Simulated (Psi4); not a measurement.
# CH6O3Sn (SMILES C[Sn](O)(O)O) at CAM-B3LYP/def2-SVP (core potential)

What is the vertical ionisation energy of CH6O3Sn at CAM-B3LYP/def2-SVP (core potential)? 

The results are computed with Psi4 1.11.

3 further runs of the same task are left out: 2 that didn't finish, 1 set aside as unsound or not needed. Runs told in other sessions of the task aren't counted.

## (1) The system as given

CH6O3Sn: 11 atoms, total charge 0, spin state singlet. As SMILES, `C[Sn](O)(O)O`. The shape is that of a PBE0-D4/def2-TZVP optimisation. This is one conformer, not always the lowest.

Bond lengths: C1–Sn2 2.109 Å, Sn2–O3 1.959 Å, Sn2–O4 1.959 Å, Sn2–O5 1.959 Å, C1–H6 1.089 Å, C1–H7 1.089 Å, C1–H8 1.089 Å, O3–H9 0.961 Å, O4–H10 0.961 Å, O5–H11 0.961 Å. Some angles: C1–Sn2–O3 112.6°, C1–Sn2–O4 112.6°, C1–Sn2–O5 112.6°, O3–Sn2–O4 106.2°, O3–Sn2–O5 106.2°, O4–Sn2–O5 106.2°, Sn2–C1–H6 109.0°, Sn2–C1–H7 109.1°, Sn2–C1–H8 109.0°, Sn2–O3–H9 111.8°.

## (2) A single-point energy at CAM-B3LYP/def2-SVP (core potential)

The input, ch6o3sn.xyz:

```xyz
11
CH6O3Sn
C     -1.634780     0.821450     0.161210
Sn     0.242220    -0.121540    -0.023890
O      0.658370    -1.274060     1.505120
O      1.718000     1.160190    -0.160160
O      0.358560    -1.259930    -1.614460
H     -1.512400     1.751180     0.714920
H     -2.026840     1.031120    -0.832930
H     -2.314250     0.158830     0.695300
H      1.532360    -1.093390     1.861260
H      2.293460     0.964390    -0.904370
H      0.685300    -2.138250    -1.402000
```

The input, run.py:

```python
import psi4

psi4.set_memory('2200 MB')
psi4.set_num_threads(1)
psi4.core.set_output_file('output.dat', False)

with open('ch6o3sn.xyz') as f:
    atoms = ''.join(f.readlines()[2:])
molecule = psi4.geometry('0 1\n' + atoms + 'symmetry c1')

psi4.set_options({
    'basis': 'def2-SVP',
    'puream': True,
    'e_convergence': 1e-09,
    'd_convergence': 1e-08,
    'scf_type': 'pk',
    'dft_radial_points': 99,
    'dft_spherical_points': 590,
})

e = psi4.energy('cam-b3lyp', molecule=molecule)
print('E =', round(e, 9))
for k, v in sorted(psi4.core.scalar_variables().items()):
    print(f'{k:45s} {v:18.10f}')
```

Run with:

```sh
python run.py
```

output.dat:

```text
[...]
    !!!  WARNING: ECP capability is in beta. Please check occupations closely.  !!!
[...]
  Running in c1 symmetry.
[...]
  Nuclear repulsion =  302.222051701947294
[...]
  Multiplicity = 1
[...]
  Nalpha       = 29
  Nbeta        = 29
[...]
    Number of basis functions: 112
[...]
   @RKS iter   1:  -480.81803266211000   -1.83261e+00   1.06547e-02 DIIS/ADIIS
[...]
   @RKS iter  11:  -481.39847557604935   -3.25713e-11   7.70386e-09 DIIS
[...]
    Orbital Energies [Eh]
    ---------------------
    Doubly Occupied:
       1A    -19.189640     2A    -19.189619     3A    -19.189615
       4A    -10.275898     5A     -5.191463     6A     -3.535943
       7A     -3.535942     8A     -3.533110     9A     -1.137864
      10A     -1.137861    11A     -1.121250    12A     -1.114375
      13A     -1.114374    14A     -1.035583    15A     -0.999607
      16A     -0.999604    17A     -0.782140    18A     -0.597170
      19A     -0.533880    20A     -0.533865    21A     -0.487683
      22A     -0.487676    23A     -0.447567    24A     -0.414336
      25A     -0.393358    26A     -0.393335    27A     -0.359416
      28A     -0.359407    29A     -0.348959
[...]
  @RKS Final Energy:  -481.39847557604935
   => Energetics <=
    Nuclear Repulsion Energy =            302.2220517019472936
    One-Electron Energy =               -1344.9470260520474767
    Two-Electron Energy =                 598.8843052013860415
    DFT Exchange-Correlation Energy =     -37.5578064273352936
    Empirical Dispersion Energy =           0.0000000000000000
    VV10 Nonlocal Energy =                  0.0000000000000000
    Total Energy =                       -481.3984755760494636
[...]
 Multipole Moments:
 ------------------------------------------------------------------------------------
     Multipole            Electronic (a.u.)      Nuclear  (a.u.)        Total (a.u.)
 ------------------------------------------------------------------------------------
 L = 1.  Multiply by 2.5417464519 to convert [e a0] to [Debye]
 Dipole X            :          0.1813820           -0.2015278           -0.0201458
 Dipole Y            :         -0.0884052            0.0980447            0.0096395
 Dipole Z            :         -0.0192377            0.0208691            0.0016315
 Magnitude           :                                                    0.0223927
[...]
```

Standard output:

```text
E = -481.398475576
CURRENT ENERGY                                   -481.3984755760
CURRENT REFERENCE ENERGY                         -481.3984755760
DD SOLVATION ENERGY                                 0.0000000000
DFT FUNCTIONAL TOTAL ENERGY                      -481.3984755760
DFT TOTAL ENERGY                                 -481.3984755760
DFT VV10 ENERGY                                     0.0000000000
DFT XC ENERGY                                     -37.5578064273
GRID ELECTRONS ALPHA                               28.9999992558
GRID ELECTRONS BETA                                28.9999992558
GRID ELECTRONS TOTAL                               57.9999985117
NUCLEAR REPULSION ENERGY                          302.2220517019
ONE-ELECTRON ENERGY                             -1344.9470260520
PCM POLARIZATION ENERGY                             0.0000000000
PE ENERGY                                           0.0000000000
SCF ITERATION ENERGY                             -481.3984755760
SCF ITERATIONS                                     11.0000000000
SCF TOTAL ENERGY                                 -481.3984755760
TWO-ELECTRON ENERGY                               598.8843052014
XC GRID RADIAL POINTS                              99.0000000000
XC GRID SPHERICAL POINTS                          590.0000000000
XC GRID TOTAL POINTS                           608727.0000000000
```

It took 42 s on 1 thread of Intel Xeon Platinum 8259CL at 2.50GHz (Skylake/Cascade Lake), shared host; peak memory 1 GiB.

## (3) The doublet cation: energy and forces at UCAM-B3LYP/def2-SVP (core potential)

The input, input.inp:

```
memory 2.2 GB

molecule {
  1 2
  C     -3.08928647     1.55231553     0.30464275
  Sn     0.45772946    -0.22967731    -0.04514556
  O      1.24413899    -2.40762447     2.84426458
  O      3.24654948     2.19244135    -0.30265854
  O      0.67758020    -2.38092264    -3.05088724
  H     -2.85802179     3.30925059     1.35100300
  H     -3.83017250     1.94853440    -1.57400958
  H     -4.37329868     0.30014520     1.31392657
  H      2.89574072    -2.06620765     3.51727165
  H      4.33401128     1.82243298    -1.70901162
  H      1.29502931    -4.04070689    -2.64939603
  units au
  symmetry c1
}

set basis def2-SVP
set reference uks
set puream true
set e_convergence 1e-09
set d_convergence 1e-08
set scf_type pk
set dft_radial_points 99
set dft_spherical_points 590
set maxiter 100

energy_value, wavefunction = gradient('cam-b3lyp', return_wfn=True)
```

Run with:

```sh
psi4 -i input.inp -o input.out -n 1
```

input.out (excerpt; [...] marks lines left out):

```text
[...]
    !!!  WARNING: ECP capability is in beta. Please check occupations closely.  !!!
[...]
  Running in c1 symmetry.
[...]
  Nuclear repulsion =  302.222051869139761
[...]
  Multiplicity = 2
[...]
  Nalpha       = 29
  Nbeta        = 28
[...]
    Number of basis functions: 112
[...]
   @UKS iter   1:  -480.59862947033014   -1.57498e+00   8.85344e-03 DIIS/ADIIS
[...]
   @UKS iter  28:  -481.01300996917877   -1.86446e-11   4.92446e-09 DIIS
[...]
   @S^2 Observed:                7.676985586E-01
[...]
  @UKS Final Energy:  -481.01300996917877
   => Energetics <=
    Nuclear Repulsion Energy =            302.2220518691397615
    One-Electron Energy =               -1331.4553467139246550
    Two-Electron Energy =                 585.5309445354444051
    DFT Exchange-Correlation Energy =     -37.3106596598381657
    Empirical Dispersion Energy =           0.0000000000000000
    VV10 Nonlocal Energy =                  0.0000000000000000
    Total Energy =                       -481.0130099691787109
  UHF NO Occupations:
  HONO-2 :   27  A 1.9976643
  HONO-1 :   28  A 1.9961416
[...]
 Multipole Moments:
[...]
  -Total Gradient:
     Atom            X                  Y                   Z
    ------   -----------------  -----------------  -----------------
       1        0.024750437062    -0.012428204084    -0.002437071996
       2       -0.001747576292     0.000878799099     0.000168396231
       3        0.008879714353     0.003587216285     0.003728737973
       4        0.004670691028    -0.002270942016    -0.008851929277
       5        0.002352859882    -0.009308415951     0.003558400014
       6       -0.008372169242    -0.004816938656    -0.004257532353
       7       -0.003674654722     0.001792160186     0.009727166739
       8       -0.001112282379     0.009626779589    -0.004173232500
       9       -0.012113279592    -0.000360761910    -0.010941331554
      10       -0.011053218300    -0.002699439233     0.011715068312
      11       -0.002621485121     0.016014416224     0.001773766777
[...]
```

Wall time 2.7 min (1 thread of Intel Xeon Platinum 8259CL at 2.50GHz (Skylake/Cascade Lake), shared host); peak memory 1 GiB.

## (4) Summary of results

At CAM-B3LYP/def2-SVP (core potential):

| quantity | value |
| --- | --- |
| singlet CH6O3Sn: total energy | -481.39848 Eh |
| singlet CH6O3Sn: dipole moment | 0.06 D |
| singlet CH6O3Sn: HOMO energy | -9.50 eV |
| singlet CH6O3Sn: LUMO energy | 0.63 eV |
| singlet CH6O3Sn: HOMO–LUMO gap | 10.12 eV |
| doublet cation: total energy | -481.01301 Eh |
| doublet cation: HOMO energy (highest over α and β) | -15.28 eV |
| doublet cation: LUMO energy (lowest over α and β) | -11.48 eV |
| doublet cation: ⟨S²⟩ | 0.768 |
| doublet cation: largest force on an atom | 1.430 eV/Å |
| vertical ionisation energy (to the doublet cation) | 10.489 eV |

What this shows: Removing an electron at fixed nuclei costs 10.49 eV (242 kcal/mol). The negative HOMO energy of the first species, 9.50 eV, lies 0.99 eV below that difference.
